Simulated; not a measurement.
# LiMg: the cost of one run

Program: an electronic-structure code. Level of theory: DFT PBEsol, scalar-relativistic, plane waves, PAW. These are calculated values, not measurements.

### Step 1. The structure to begin with

It takes space group Pmma (No. 51, orthorhombic). Conventional cell: a = 4.913 Å, b = 3.340 Å, c = 4.934 Å, α = 90.00°, β = 90.00°, γ = 90.00°. Li (site symmetry mm2) has 8 Mg at 2.97 to 2.98 Å and 6 Li at 3.34 to 3.53 Å as nearest neighbours. Mg (site symmetry mm2) has 8 Li at 2.97 to 2.98 Å and 6 Mg at 3.34 to 3.52 Å as nearest neighbours.

As a file:

```
Li Mg
1.0
     4.91263    0.00000    0.00000
     0.00000    3.34025    0.00000
     0.00000    0.00000    4.93396
Li Mg
2 2
Direct
  0.75000 0.00000 0.25712
  0.25000 0.00000 0.74288
  0.25000 0.50000 0.24387
  0.75000 0.50000 0.75613
```

The structure comes from the Materials Project (structure only).

### Step 2. A change within a subgroup

What differs from the listed cell: strain xx, yy, zz, yz, xz, xy = -1.6, +4.9, +9.8, +0.0, -5.4, +0.0 %; atoms moved by 0.03 Å root mean square, at most 0.04 Å.

The input, input.yaml:

```yaml
crystal:
  lattice:
    - [4.8328930962, 0.0, -0.2657730125]
    - [0.0, 3.504054811, 0.0]
    - [-0.2669271819, 0.0, 5.4199046219]
  atoms:
    - { symbol: Li, position: [0.7497636061, 0.0, 0.2525536953] }
    - { symbol: Li, position: [0.2502363939, 0.0, 0.7474463047] }
    - { symbol: Mg, position: [0.2468159612, 0.5, 0.2373147557] }
    - { symbol: Mg, position: [0.7531840388, 0.5, 0.7626852443] }
basis:
  ecutwfc: 420
kpoints:
  mp_grid: { grid: [8, 12, 8] }
hamiltonian:
  xc: pbesol
scf:
  occupations: { method: gaussian, width: 0.1 }
output:
  forces: true
  stress: true
  eigenvalues: true
```

Run with:

```sh
> dft run input.yaml --threads 1 --pin off --max-ram 1331MiB --backend cpu --events-out ev --progress --plain --runs-dir out
```

**Question.** How long does this run take on 1 thread of an x86-64 CPU, shared host, and how much memory does it need?

About 30 s, with a peak of 0.57 GiB.
